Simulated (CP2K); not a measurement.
# C7H16O (1-heptanol), run twice

Aim: energy and gradient of C7H16O (1-heptanol) at DFTB3-DIAG-D3(BJ).

The results are computed with CP2K 2026.2.

2 further runs of the same task are left out: 2 that didn't finish.

### Step 1. The system as given

C7H16O has 24 atoms, charge 0, and is taken as a singlet. SMILES: `CCCCCCCO`. The coordinates come from a GFN2-xTB relaxation. This is one conformer, not always the lowest.

Some bond lengths: C1–C2 1.524 Å, C2–C3 1.527 Å, C3–C4 1.527 Å, C4–C5 1.530 Å, C5–C6 1.529 Å, C6–C7 1.529 Å, C7–O8 1.410 Å, C1–H9 1.088 Å, C1–H10 1.088 Å, C1–H11 1.087 Å, C2–H12 1.092 Å, C2–H13 1.092 Å, C3–H14 1.091 Å, C3–H15 1.093 Å, C4–H16 1.093 Å, C4–H17 1.091 Å. Some angles: C1–C2–C3 111.8°, C2–C3–C4 111.9°, C3–C4–C5 113.6°, C4–C5–C6 115.0°, C5–C6–C7 113.4°, C6–C7–O8 112.4°, C1–C2–H12 109.4°, C1–C2–H13 109.4°, C3–C2–H12 109.3°, C3–C2–H13 109.2°.

### Step 2. Try one

gas.inp

```
&GLOBAL
  PROJECT gas
  RUN_TYPE ENERGY_FORCE
  PRINT_LEVEL MEDIUM
&END GLOBAL

&FORCE_EVAL
  METHOD Quickstep
  &DFT
    CHARGE 6
    &QS
      METHOD DFTB
      EPS_DEFAULT 1.0E-10
      &DFTB
        SELF_CONSISTENT T
        DIAGONAL_DFTB3 T
        HB_SR_GAMMA T
        DISPERSION T
        &PARAMETER
          PARAM_FILE_PATH DFTB/scc
          PARAM_FILE_NAME scc_parameter
          UFF_FORCE_FIELD uff_table
          DISPERSION_TYPE D3(BJ)
          DISPERSION_PARAMETER_FILE dftd3.dat
          D3BJ_SCALING 1.0 0.5719 0.5883 3.6017
        &END PARAMETER
      &END DFTB
    &END QS
    ! cluster boundary conditions
    &POISSON
      PERIODIC NONE
      POISSON_SOLVER ANALYTIC
    &END POISSON
    &SCF
      SCF_GUESS ATOMIC
      EPS_SCF 1.0E-06
      MAX_SCF 25
      &OT
        MINIMIZER DIIS
        PRECONDITIONER FULL_SINGLE_INVERSE
      &END OT
      &OUTER_SCF
        EPS_SCF 1.0E-06
        MAX_SCF 2
      &END OUTER_SCF
    &END SCF
    ! extra output
    &PRINT
      &MOMENTS
        PERIODIC F
        REFERENCE COM
        MAX_MOMENT 1
      &END MOMENTS
      &MO_CUBES
        NLUMO 5
        NHOMO -1
        WRITE_CUBE F
      &END MO_CUBES
      &HIRSHFELD OFF
      &END HIRSHFELD
    &END PRINT
  &END DFT
  ! atoms, cell and kinds
  &SUBSYS
    &CELL
      ABC 15.3 19.2 17.5
      PERIODIC NONE
    &END CELL
    &COORD
      C     -0.615460    -3.360370    -0.555490
      C      0.156240    -2.152290    -1.071820
      C     -0.419240    -0.841910    -0.539170
      C      0.357970     0.369980    -1.048030
      C     -0.277620     1.708550    -0.666690
      C     -0.381990     1.970630     0.835780
      C      0.976030     2.041720     1.534570
      O      0.870440     2.484490     2.869090
      H     -1.658630    -3.304290    -0.859050
      H     -0.578180    -3.402210     0.531060
      H     -0.193120    -4.282270    -0.948120
      H      0.126840    -2.142790    -2.163750
      H      1.203240    -2.234160    -0.771010
      H     -0.395420    -0.868000     0.551650
      H     -1.463820    -0.756180    -0.848280
      H      0.407300     0.319340    -2.138790
      H      1.383300     0.327850    -0.676530
      H      0.307140     2.512180    -1.120500
      H     -1.283200     1.751840    -1.092310
      H     -0.992370     1.196500     1.308030
      H     -0.888460     2.926800     0.988690
      H      1.475050     1.063200     1.502850
      H      1.616960     2.773210     1.037370
      H      0.267000     1.898180     3.340470
    &END COORD
    &TOPOLOGY
      &CENTER_COORDINATES
      &END CENTER_COORDINATES
    &END TOPOLOGY
    &KIND C
      DFTB3_PARAM -0.1492
    &END KIND
    &KIND O
      DFTB3_PARAM -0.1575
    &END KIND
    &KIND H
      DFTB3_PARAM -0.1857
    &END KIND
  &END SUBSYS
  ! extra output
  &PRINT
    &FORCES ON
    &END FORCES
  &END PRINT
&END FORCE_EVAL
```

Run with:

```bash
$ OMP_NUM_THREADS=1 cp2k.psmp -i gas.inp > gas.out 2>&1
```

The log of the run:

```text
CP2K| version string:                                       CP2K version 2026.2
 CP2K| Input file name                                                   gas.inp

 GLOBAL| Basis set file name                                           BASIS_SET
 GLOBAL| Potential file name                                           POTENTIAL
 GLOBAL| Coordinate file name                                      __STD_INPUT__
 GLOBAL| Method name                                                        CP2K
 GLOBAL| Project name                                                        gas
 GLOBAL| Run type                                                   ENERGY_FORCE
 GLOBAL| FFT library                                                       FFTW3
 GLOBAL| Diagonalization library                                       ScaLAPACK
 GLOBAL| Global print level                                               MEDIUM
 GLOBAL| Total number of message passing processes                             1
 GLOBAL| Number of threads for this process                                    1
 GLOBAL| CPU model name                                                  UNKNOWN

[... 16 lines left out ...]
 *** WARNING in qs_kind_types.F:2297 :: Information provided in the input ***
[... 162 lines left out ...]
  Step     Update method      Time    Convergence         Total energy    Change
[... 10 lines left out ...]
  Repulsive potential energy:                                   0.31531651182839
[... 1 line left out ...]
  Dispersion energy:                                           -0.02225439520998
[... 2 lines left out ...]
  Total energy:                                               -16.55141374405555
[... 15 lines left out ...]
  Step     Update method      Time    Convergence         Total energy    Change
[... 10 lines left out ...]
  Repulsive potential energy:                                   0.31531651182839
[... 1 line left out ...]
  Dispersion energy:                                           -0.02225439520998
[... 2 lines left out ...]
  Total energy:                                               -16.56627326796458
[... 15 lines left out ...]
  Step     Update method      Time    Convergence         Total energy    Change
[... 7 lines left out ...]
  Leaving inner SCF loop after reaching    25 steps.

  Core Hamiltonian energy:                                    -19.91133652430175
  Repulsive potential energy:                                   0.31531651182839
  Electronic energy:                                            3.02101746233560
  Dispersion energy:                                           -0.02225439520998
  DFTB3 3rd order energy:                                       0.03095367240688

  Total energy:                                               -16.56630327294087

  outer SCF iter =    3 RMS gradient =   0.11E-04 energy =        -16.5663032729
  outer SCF loop FAILED to converge after    3 iterations or   75 steps

 *******************************************************************************
 *   ___                                                                       *
 *  /   \                                                                      *
 * [ABORT]                                                                     *
 *  \___/     SCF run NOT converged. To continue the calculation regardless,   *
 *    |             please set the keyword IGNORE_CONVERGENCE_FAILURE.         *
 *  O/|                                                                        *
 * /| |                                                                        *
 * / \                                                            qs_scf.F:702 *
 *******************************************************************************

 ===== Routine Calling Stack =====

            4 scf_env_do_scf
            3 qs_energies
            2 qs_forces
            1 CP2K

Program received signal SIGABRT: Process abort signal.
```

Wall time 1.5 s (1 thread of Arm Neoverse N1, shared host); peak memory 0.15 GiB.

### Step 3. What went wrong

The iterations ended before the threshold was met.

The telling line is `\___/     SCF run NOT converged. To continue the calculation regardless,`. The fault: the charge typed isn't that of the species meant. To mend it: charge 0 in place of 6.

### Step 4. The mended input

qs.inp

```
&global
   project_name qs
   run_type ENERGY_FORCE
   print_level MEDIUM
&end global

&force_eval
   method Quickstep
   &dft
      charge 0
      multiplicity 1
      &qs
         method DFTB
         eps_default 1.0E-10
         &dftb
            self_consistent T
            diagonal_dftb3 T
            hb_sr_gamma T
            dispersion T
            &parameter
               param_file_path DFTB/scc
               param_file_name scc_parameter
               uff_force_field uff_table
               dispersion_type D3(BJ)
               dispersion_parameter_file dftd3.dat
               d3bj_scaling 1.0 0.5719 0.5883 3.6017
            &end parameter
         &end dftb
      &end qs
      &poisson
         periodic NONE
         poisson_solver ANALYTIC
      &end poisson
      ! self-consistent field
      &scf
         scf_guess ATOMIC
         eps_scf 1.0E-06
         max_scf 30
         &ot ON
            minimizer DIIS
            preconditioner FULL_SINGLE_INVERSE
         &end ot
         &outer_scf
            eps_scf 1.0E-06
            max_scf 8
         &end outer_scf
      &end scf
      ! extra output
      &print
         &moments
            periodic F
            reference COM
            max_moment 1
         &end moments
         &mo_cubes
            nlumo 5
            nhomo -1
            write_cube F
         &end mo_cubes
         &hirshfeld OFF
         &end hirshfeld
      &end print
   &end dft
   ! structure
   &subsys
      ! vacuum box
      &cell
         abc [angstrom] 15.3 19.2 17.5
         periodic NONE
      &end cell
      &coord
         C     -0.615460    -3.360370    -0.555490
         C      0.156240    -2.152290    -1.071820
         C     -0.419240    -0.841910    -0.539170
         C      0.357970     0.369980    -1.048030
         C     -0.277620     1.708550    -0.666690
         C     -0.381990     1.970630     0.835780
         C      0.976030     2.041720     1.534570
         O      0.870440     2.484490     2.869090
         H     -1.658630    -3.304290    -0.859050
         H     -0.578180    -3.402210     0.531060
         H     -0.193120    -4.282270    -0.948120
         H      0.126840    -2.142790    -2.163750
         H      1.203240    -2.234160    -0.771010
         H     -0.395420    -0.868000     0.551650
         H     -1.463820    -0.756180    -0.848280
         H      0.407300     0.319340    -2.138790
         H      1.383300     0.327850    -0.676530
         H      0.307140     2.512180    -1.120500
         H     -1.283200     1.751840    -1.092310
         H     -0.992370     1.196500     1.308030
         H     -0.888460     2.926800     0.988690
         H      1.475050     1.063200     1.502850
         H      1.616960     2.773210     1.037370
         H      0.267000     1.898180     3.340470
      &end coord
      &topology
         &center_coordinates
         &end center_coordinates
      &end topology
      &kind C
         dftb3_param -0.1492
      &end kind
      &kind O
         dftb3_param -0.1575
      &end kind
      &kind H
         dftb3_param -0.1857
      &end kind
   &end subsys
   &print
      &forces ON
      &end forces
   &end print
&end force_eval
```

Run with:

```bash
$ OMP_NUM_THREADS=1 cp2k.psmp -i qs.inp > qs.out 2>&1
```

The log of the run:

```text
CP2K| version string:                                       CP2K version 2026.2
[...]
 GLOBAL| Method name                                                        CP2K
[...]
 GLOBAL| Run type                                                   ENERGY_FORCE
[...]
 *** WARNING in qs_kind_types.F:2297 :: Information provided in the input ***
 *** file regarding BASIS for KIND <C> will be ignored!                   ***
 *** WARNING in qs_kind_types.F:2297 :: Information provided in the input ***
 *** file regarding BASIS for KIND <O> will be ignored!                   ***
 *** WARNING in qs_kind_types.F:2297 :: Information provided in the input ***
 *** file regarding BASIS for KIND <H> will be ignored!                   ***
[...]
                             - Atoms:                                         24
[...]
                             - Spherical basis functions:                     48
[...]
 Number of electrons:                                                         50
[...]
     1 OT DIIS     0.80E-01    0.0     0.16539564       -15.9051229212 -1.59E+01
[...]
     3 OT DIIS     0.80E-01    0.0     0.00000063       -21.4195509935 -4.38E-09
  *** SCF run converged in     3 steps ***
[...]
 TB_DIPOLE| Moment [Debye]         -0.85453545      -1.22020819      -0.67130838
 TB_DIPOLE| Derivative [a.u.]       0.00000000       0.00000000       0.00000000
 *** WARNING in qs_scf_post_tb.F:608 :: Printing of MO cube files not ***
 *** implemented for TB methods.                                      ***
 ENERGY| Total FORCE_EVAL ( QS ) energy [hartree]            -21.419550993519273
 FORCES| Atomic forces [hartree/bohr]
 FORCES|   Atom     x               y               z               |f|
 FORCES|      1  6.29194425E-03  1.15189924E-02 -4.06489665E-03   1.37404197E-02
 FORCES|      2 -1.24538885E-02  5.87319473E-04  9.66231657E-03   1.57735426E-02
 FORCES|      3  1.09181603E-02 -7.99503385E-04 -8.64266516E-03   1.39477988E-02
 FORCES|      4 -1.25286005E-02  6.60348114E-04  8.66082475E-03   1.52450574E-02
 FORCES|      5  4.94107161E-03 -1.13131710E-02  1.18574897E-02   1.71173038E-02
 FORCES|      6  1.18906375E-02 -2.01268320E-03 -4.21251598E-03   1.27743275E-02
 FORCES|      7 -8.16320398E-03  1.27553273E-03 -1.53498956E-02   1.74322740E-02
 FORCES|      8 -1.04470620E-03  8.21715986E-03  1.30533063E-02   1.54596874E-02
 FORCES|      9 -4.38400480E-03 -6.21328581E-05 -9.92710333E-04   4.49542349E-03
 FORCES|     10 -1.11923023E-04 -3.32291688E-04  4.43057646E-03   4.44442935E-03
 FORCES|     11  1.82960762E-03 -3.69125823E-03 -1.70850022E-03   4.46002515E-03
 FORCES|     12  9.25951260E-04 -1.79592810E-04 -7.38998450E-03   7.44993357E-03
 FORCES|     13  7.30751488E-03 -8.05602519E-04  9.35324206E-04   7.41104585E-03
[...]
```

Run time: 1.1 s. Hardware: 1 thread of Arm Neoverse N1, shared host; peak memory 0.15 GiB.

### Step 5. Results

At DFTB3-DIAG-D3(BJ):

| quantity | value |
| --- | --- |
| total energy | -21.41955 Eh |
| dipole moment (from atomic charges alone) | 1.63 D |
| dispersion energy | -58.43 kJ/mol |
| largest force on an atom | 0.896 eV/Å |

What this shows: The dipole comes from point charges on the atoms alone, without atomic dipoles, so it is partial. The largest force is 0.90 eV/Å: the shape isn't a stationary point for this species at this level.
